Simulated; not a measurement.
**LiHgS: a trial structure relaxed**

Where does this trial cell of LiHgS go when cell and atoms are let free, and does the end survive a random kick?

Computed with an electronic-structure code (DFT PBE, scalar-relativistic, plane waves, PAW, unless a step's input says otherwise).

### Step 1. The structure to begin with

Symmetry: R3m, No. 160, trigonal system. The conventional cell has a = 4.008 Å, b = 4.008 Å, c = 14.495 Å, α = 90.00°, β = 90.00°, γ = 120.00°. Li (site symmetry 3m) has 3 S at 2.55 Å and 3 Hg at 2.84 Å in its first shell of neighbours. Hg (site symmetry 3m) is surrounded by 3 S at 2.38 Å. S (site symmetry 3m) has 3 Hg at 2.38 Å and 3 Li at 2.55 Å in its first shell of neighbours.

As a file:

```xyz
3
Lattice="2.0040 1.1570 4.8317 -2.0040 1.1570 4.8317 0.0000 -2.3140 4.8317" Properties=species:S:1:pos:R:3 pbc="T T T"
Li    0.0000    0.0000    6.4627
Hg    0.0000    0.0000    9.6424
S     0.0000    0.0000    0.5547
```

A structure generator made this guess: random cell by space group and Wyckoff sites (R3m, No. 160). Lengths come from tabulated atomic sizes and are only a guess.

### Step 2. Probe: one point on a coarse mesh

The input, input.yaml:

```yaml
crystal:
  lattice:
    - [2.00395928, 1.15698643, 4.83173463]
    - [-2.00395928, 1.15698643, 4.83173463]
    - [0.0, -2.31397286, 4.83173463]
  atoms:
    - { symbol: Li, position: [0.44585335, 0.44585335, 0.44585335] }
    - { symbol: Hg, position: [0.66521515, 0.66521515, 0.66521515] }
    - { symbol: S, position: [0.03827065, 0.03827065, 0.03827065] }
basis:
  ecutwfc: 420
kpoints:
  mp_grid: { grid: [6, 6, 6] }
hamiltonian:
  xc: pbe
scf:
  occupations: { method: gaussian, width: 0.1 }
  lower_state_search: "off"
output:
  forces: true
  stress: true
  eigenvalues: true
```

The run is started by

```console
$ dft run input.yaml --threads 1 --pin off --max-ram 2560MiB --backend cpu --events-out ev --progress --plain --runs-dir out
```

The session goes on with these runs: coarse relaxation; relaxation on the finer mesh; kick test: the unmoved cell on a coarse mesh; kicked and relaxed without symmetry; the kicked end on a coarse mesh; rough relaxation on the coarse mesh (after the kick); relaxation on the finer mesh (after the kick).

Before running it: what results should come out? Wanted: conventional cell; volume; energy over the elements; gap on the mesh; after the kick; energy gained by the kick.

As calculated:

```
                                    quantity                                                                        value
symmetry at the first end (tolerance 0.05 Å)                                                    space group R3m (No. 160)
                           conventional cell  a = 4.121 Å, b = 4.121 Å, c = 12.802 Å, α = 90.00°, β = 90.00°, γ = 120.00°
                                      volume                                                                20.92 Å³/atom
                    energy over the elements                                                                -0.40 eV/atom
                             gap on the mesh                                                                 none (metal)
                              after the kick               space group Cm (No. 8), 27.77 Å³/atom, gap on the mesh 2.10 eV
                   energy gained by the kick                                                                 279 meV/atom
```

The space group R3m (No. 160) is kept, and the volume per atom shrinks by 6.7 % from the first guess. A negative formation energy is needed for stability but isn't enough; other structures and compounds were not set against it here. The first end is not the local ground state: the kicked cell settles 279 meV/atom lower. Spin-orbit coupling is left out, which matters for the bands of Hg. The final runs have no spin polarisation, so a magnetic state may lie lower.

Timing: 8 of the runs behind this (inputs of 3 to 6 atoms; 1 unconverged or failed) lasted 2.7 s to 9.3 min of wall time each (median 47 s), on one thread of Intel Xeon Platinum 8581C (Emerald Rapids). For example: PBE single point (3 runs), 2.7 to 9.1 s each; PBE cell relaxation (4 runs), 23 s to 5.5 min each. The times give a sense of scale, and aren't a controlled comparison. The hosts were shared, and the program was a development build.
